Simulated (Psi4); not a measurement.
# InCl (SMILES [Cl][In]), run twice

Wanted: energy and forces of InCl, DCT/def2-SVP (core potential, dct functional odc-06).

The calculation is run with Psi4 1.11.

1 further run of the same task is left out (it didn't finish).

### 1 The structure to begin with

InCl: 2 atoms, total charge 0, spin state singlet. As SMILES, `[Cl][In]`. The shape comes from GFN2-xTB, which is rough for such elements, and wasn't checked as a minimum.

Bond lengths: Cl1–In2 2.386 Å.

### 2 Try one

File clin.dat:

```
memory 1600 mb

molecule molecule1 {
  0 1
  Cl
  In 1 2.38566
  symmetry c1
}

set basis def2-SVP
set reference rhf
set scf_type pk
set dct_functional odc-06
set docc [18]

E, wfn = gradient("dct", return_wfn=True)
```

Run with:

```
$ psi4 -i clin.dat -o clin.out -n 1
```

clin.out:

```text
Psi4 1.11 release

gradient() will perform analytic gradient computation.

   => Loading Basis Set <=

    Name: DEF2-SVP
    Role: ORBITAL
    Keyword: BASIS

    !!!  WARNING: ECP capability is in beta. Please check occupations closely.  !!!

RuntimeError:
Fatal Error: Got 18 alpha electrons, expected 19.
DOCC and SOCC must specify the occupation of all electrons or none.

Printing out the relevant lines from the Psithon --> Python processed input file:
    core.set_global_option("BASIS", "def2-SVP")
    core.set_global_option("REFERENCE", "rhf")
    core.set_global_option("SCF_TYPE", "pk")
    core.set_global_option("DCT_FUNCTIONAL", "odc-06")
    core.set_global_option("DOCC", [18])
--> E, wfn = gradient("dct", return_wfn=True)

!----------------------------------------------------------------------------------!
!                                                                                  !
! Fatal Error: Got 18 alpha electrons, expected 19.                                !
! DOCC and SOCC must specify the occupation of all electrons or none.              !
!                                                                                  !
!----------------------------------------------------------------------------------!

    Psi4 run time: 0:00:00.14
```

It took 1.6 s on 1 thread of Intel Xeon Platinum 8375C at 2.90GHz (Ice Lake), shared host; peak memory 0.14 GiB.

### 3 Diagnosis

The input was rejected.

The telling line is `Fatal Error: Got 18 alpha electrons, expected 19.`. The fault: the orbital occupation or active space doesn't match the electron count or the lowest state. To mend it: docc at its default in place of (18).

### 4 Second attempt

File job.inp:

```
memory 1.6 GB

molecule molecule1 {
  0 1
  Cl
  In 1 2.38566
}

set basis def2-SVP
set reference rhf
set scf_type pk
set dct_functional odc-06

result = gradient("dct")
print_variables()
```

Run with:

```
$ psi4 job.inp job.out -n 1
```

job.out:

```text
[...]
    !!!  WARNING: ECP capability is in beta. Please check occupations closely.  !!!
[...]
  Running in c2v symmetry.
[...]
  Nuclear repulsion =   79.188259940305812
[...]
  Multiplicity = 1
[...]
  Nalpha       = 19
  Nbeta        = 19
[...]
    Number of basis functions: 44
[...]
   @RHF iter   1:  -648.61092059454541   -1.34625e+00   9.87145e-03 ADIIS/DIIS
[...]
   @RHF iter  13:  -648.64721294854667   -1.02318e-12   2.43232e-11 DIIS
[...]
    Orbital Energies [Eh]
    ---------------------
    Doubly Occupied:
       1A1  -104.732034     2A1   -10.494511     3A1    -7.968487
       1B1    -7.966962     1B2    -7.966962     4A1    -5.394625
       2B1    -3.649635     2B2    -3.649635     5A1    -3.644524
       6A1    -1.059353     1A2    -1.035999     7A1    -1.035999
       3B1    -1.030704     3B2    -1.030704     8A1    -0.990705
       9A1    -0.500793     4B2    -0.418919     4B1    -0.418919
      10A1    -0.331273
[...]
  @RHF Final Energy:  -648.64721294854667
   => Energetics <=
    Nuclear Repulsion Energy =             79.1882599403058123
    One-Electron Energy =               -1129.0294619432406762
    Two-Electron Energy =                 401.1939890543881688
    Total Energy =                       -648.6472129485466667
[...]
 Multipole Moments:
 ------------------------------------------------------------------------------------
     Multipole            Electronic (a.u.)      Nuclear  (a.u.)        Total (a.u.)
 ------------------------------------------------------------------------------------
 L = 1.  Multiply by 2.5417464519 to convert [e a0] to [Debye]
 Dipole X            :          0.0000000            0.0000000            0.0000000
 Dipole Y            :          0.0000000            0.0000000            0.0000000
 Dipole Z            :         37.8591688          -36.6687104            1.1904584
 Magnitude           :                                                    1.1904584
[...]
	* Cycle   Max Orb Grad    RMS Lambda Error   delta E        Total Energy     DIIS *
	*---------------------------------------------------------------------------------*
[...]
```

Wall time 8.1 s (1 thread of Intel Xeon Platinum 8375C at 2.90GHz (Ice Lake), shared host); peak memory 0.22 GiB.

### 5 Outcome

At DCT/def2-SVP (core potential, dct functional odc-06):

| quantity | value |
| --- | --- |
| total energy | -648.89500 Eh |
| HOMO energy (Hartree–Fock orbitals) | -9.01 eV |
| LUMO energy (Hartree–Fock orbitals) | 0.70 eV |
| HOMO–LUMO gap (Hartree–Fock orbitals) | 9.71 eV |
| largest force on an atom | 0.429 eV/Å |

The largest force is 0.43 eV/Å: the shape isn't a stationary point for this species at this level.
